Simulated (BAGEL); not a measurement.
# C2H2BrCl (SMILES C=C(Cl)Br): PBE0/cc-pVDZ (density fitting with qzvpp-jkfit)

Aim: the energy change on altering one bond length of C2H2BrCl at PBE0/cc-pVDZ (density fitting with qzvpp-jkfit), from 2 runs. 

Program for the calculation: BAGEL 1.2.2.

4 further runs of the same task are left out: 3 that didn't finish, 1 set aside as unsound or not needed.

## (1) The structure to begin with

The species is C2H2BrCl (6 atoms), meant as a singlet with charge 0. SMILES: `C=C(Cl)Br`. Geometry: relaxed at PBE0-D4/def2-TZVP.

Bond lengths: C1–C2 1.321 Å, C2–Cl3 1.713 Å, C2–Br4 1.881 Å, C1–H5 1.081 Å, C1–H6 1.082 Å. Angles: C1–C2–Cl3 123.0°, C1–C2–Br4 122.3°, Cl3–C2–Br4 114.7°, C2–C1–H5 120.6°, C2–C1–H6 120.2°, H5–C1–H6 119.2°.

## (2) A single-point energy at PBE0/cc-pVDZ (density fitting with qzvpp-jkfit)

input.json reads:

```json
{ "bagel" : [

{
  "title" : "molecule",
  "basis" : "cc-pvdz.json",
  "df_basis" : "qzvpp-jkfit",
  "angstrom" : true,
  "geometry" : [
    { "atom" : "C", "xyz" : [       0.535600,       0.240500,       0.540000 ] },
    { "atom" : "C", "xyz" : [      -0.350100,      -0.135400,      -0.365200 ] },
    { "atom" : "Cl", "xyz" : [      -1.472200,       0.945300,      -1.078100 ] },
    { "atom" : "Br", "xyz" : [      -0.474800,      -1.911600,      -0.973000 ] },
    { "atom" : "H", "xyz" : [       1.226200,      -0.474700,       0.964800 ] },
    { "atom" : "H", "xyz" : [       0.577400,       1.271900,       0.865300 ] }
  ]
},

{ "title" : "ks", "xc_func" : "pbe0" },

{ "title" : "print", "file" : "orbitals.molden", "orbitals" : true }

]}
```

The basis set cc-pVDZ is read from a file made from the Basis Set Exchange's data (not shown).

On the command line:

```
$ BAGEL_NUM_THREADS=1 BAGEL input.json > input.out
```

Standard output:

```text
* using 1 threads per process

  ===============================================================
  ===============================================================

  *** Geometry ***

  { "atom" : "C", "xyz" : [      1.012137,      0.454479,      1.020452 ] },
  { "atom" : "C", "xyz" : [     -0.661593,     -0.255869,     -0.690128 ] },
  { "atom" : "Cl", "xyz" : [     -2.782055,      1.786358,     -2.037314 ] },
  { "atom" : "Br", "xyz" : [     -0.897242,     -3.612400,     -1.838704 ] },
  { "atom" : "H", "xyz" : [      2.317182,     -0.897053,      1.823208 ] },
  { "atom" : "H", "xyz" : [      1.091128,      2.403543,      1.635180 ] },

  Number of auxiliary basis functions:      580

  Since a DF basis is specified, we compute 2- and 3-index integrals:
    o Being stored without compression. Storage requirement is 0.032 GB

  Number of basis functions:       83
  Number of electrons      :       66

    * METHOD: MOLECULE                             0.35

  *** Kohn-Sham DFT ***

    * Removing 10562 points whose weight is below 1.00e-10
    * Grid points: 78874

  === Nuclear Repulsion ===
   294.5317722256

       - DIIS with orbital gradients will be used.

  === KS iteration (pbe0 / cc-pvdz.json) ===
      0      -3059.61971346          0.09529743           0.35
      1      -2803.63239549          0.25582751           0.33
      2      -2980.38309946          0.22594713           0.34
      3      -3094.00822864          0.10650575           0.34
      4      -3091.82920746          0.11855319           0.33
      5      -3110.42061533          0.03105562           0.34
      6      -3110.95346722          0.01897576           0.34
      7      -3111.10799459          0.01015186           0.34
      8      -3111.17482074          0.00150690           0.34
      9      -3111.17632935          0.00060030           0.37
     10      -3111.17663643          0.00020697           0.37
     11      -3111.17668075          0.00005657           0.37
     12      -3111.17668303          0.00001142           0.36
     13      -3111.17668308          0.00000263           0.34
     14      -3111.17668309          0.00000086           0.34
     15      -3111.17668309          0.00000015           0.34
     16      -3111.17668309          0.00000009           0.34
     17      -3111.17668309          0.00000003           0.35
     18      -3111.17668309          0.00000001           0.35
     19      -3111.17668309          0.00000000           0.35
    * SCF iteration converged.

    * Permanent dipole moment:
           (   -0.338402,    -0.120786,    -0.339510) a.u.

    * METHOD: KS                                   7.34

    * METHOD: PRINT                                0.02

  ===============================================================
```

It took 8.1 s on 1 thread of Arm Neoverse V1, shared host; peak memory 0.37 GiB.

## (3) The distorted shape

job.json reads:

```json
{ "bagel": [

{
  "title": "molecule",
  "basis": "cc-pvdz.json",
  "df_basis": "qzvpp-jkfit",
  "angstrom": true,
  "geometry": [
    { "atom": "C", "xyz": [    0.190320,    0.598079,    0.327612 ] },
    { "atom": "C", "xyz": [   -0.695380,    0.222179,   -0.577588 ] },
    { "atom": "Cl", "xyz": [   -1.817480,    1.302879,   -1.290488 ] },
    { "atom": "Br", "xyz": [   -0.820080,   -1.554021,   -1.185388 ] },
    { "atom": "H", "xyz": [    1.226200,   -0.474700,    0.964800 ] },
    { "atom": "H", "xyz": [    0.232120,    1.629479,    0.652912 ] }
  ]
},
{
  "title": "ks",
  "xc_func": "pbe0"
},
{
  "title": "print",
  "file": "orbitals.molden",
  "orbitals": true
}

]}
```

The basis set cc-pVDZ is read from a file made from the Basis Set Exchange's data (not shown).

On the command line:

```
$ BAGEL_NUM_THREADS=1 BAGEL job.json > job.out
```

Standard output:

```text
* using 1 threads per process

  ===============================================================
  ===============================================================

  *** Geometry ***

  { "atom" : "C", "xyz" : [      0.359653,      1.130206,      0.619097 ] },
  { "atom" : "C", "xyz" : [     -1.314078,      0.419857,     -1.091483 ] },
  { "atom" : "Cl", "xyz" : [     -3.434539,      2.462084,     -2.438669 ] },
  { "atom" : "Br", "xyz" : [     -1.549727,     -2.936674,     -2.240059 ] },
  { "atom" : "H", "xyz" : [      2.317182,     -0.897053,      1.823208 ] },
  { "atom" : "H", "xyz" : [      0.438643,      3.079269,      1.233825 ] },

  Number of auxiliary basis functions:      580

  Since a DF basis is specified, we compute 2- and 3-index integrals:
    o Being stored without compression. Storage requirement is 0.032 GB

  Number of basis functions:       83
  Number of electrons      :       66

    * METHOD: MOLECULE                             0.36

  *** Kohn-Sham DFT ***

    * Removing 10087 points whose weight is below 1.00e-10
    * Grid points: 79349

  === Nuclear Repulsion ===
   292.5039262405

       - DIIS with orbital gradients will be used.

  === KS iteration (pbe0 / cc-pvdz.json) ===
      0      -3060.35835578          0.09461601           0.37
      1      -2806.11420668          0.26164662           0.35
      2      -2972.49291866          0.10339188           0.35
      3      -2916.64640422          0.16465570           0.35
      4      -3080.74857107          0.12474179           0.34
      5      -3093.42583649          0.10874099           0.34
      6      -3082.63883671          0.13733999           0.34
      7      -3082.47151628          0.13666749           0.34
      8      -3042.46024191          0.08445076           0.34
      9      -3028.04585784          0.23506479           0.34
[... 76 lines of this table left out ...]
     86      -3111.09696445          0.00000010           0.35
     87      -3111.09696445          0.00000003           0.35
     88      -3111.09696445          0.00000001           0.35
     89      -3111.09696445          0.00000000           0.35
    * SCF iteration converged.

    * Permanent dipole moment:
           (   -0.295184,    -0.142203,    -0.306430) a.u.

    * METHOD: KS                                  31.89

    * METHOD: PRINT                                0.02

  ===============================================================
```

Run time: 32 s. Hardware: 1 thread of Arm Neoverse V1, shared host; peak memory 0.37 GiB.

## (4) Results

Level: PBE0/cc-pVDZ (density fitting with qzvpp-jkfit).

```
                                                         quantity           value
                                        first shape: total energy  -3111.17668 Eh
                                       first shape: dipole moment          1.26 D
                                         first shape: HOMO energy        -7.42 eV
                                         first shape: LUMO energy        -0.37 eV
                                       first shape: HOMO–LUMO gap         7.05 eV
                                    distorted shape: total energy  -3111.09696 Eh
                                   distorted shape: dipole moment          1.14 D
                                     distorted shape: HOMO energy        -7.45 eV
                                     distorted shape: LUMO energy        -1.14 eV
                                   distorted shape: HOMO–LUMO gap         6.31 eV
energy change with the C1–H5 bond stretched from 1.081 to 1.622 Å        2.169 eV
```

In words: With the C1–H5 bond stretched from 1.081 to 1.622 Å the energy rises by 2.17 eV (209 kJ/mol). The first shape isn't relaxed at this level, so the change isn't measured from a minimum.
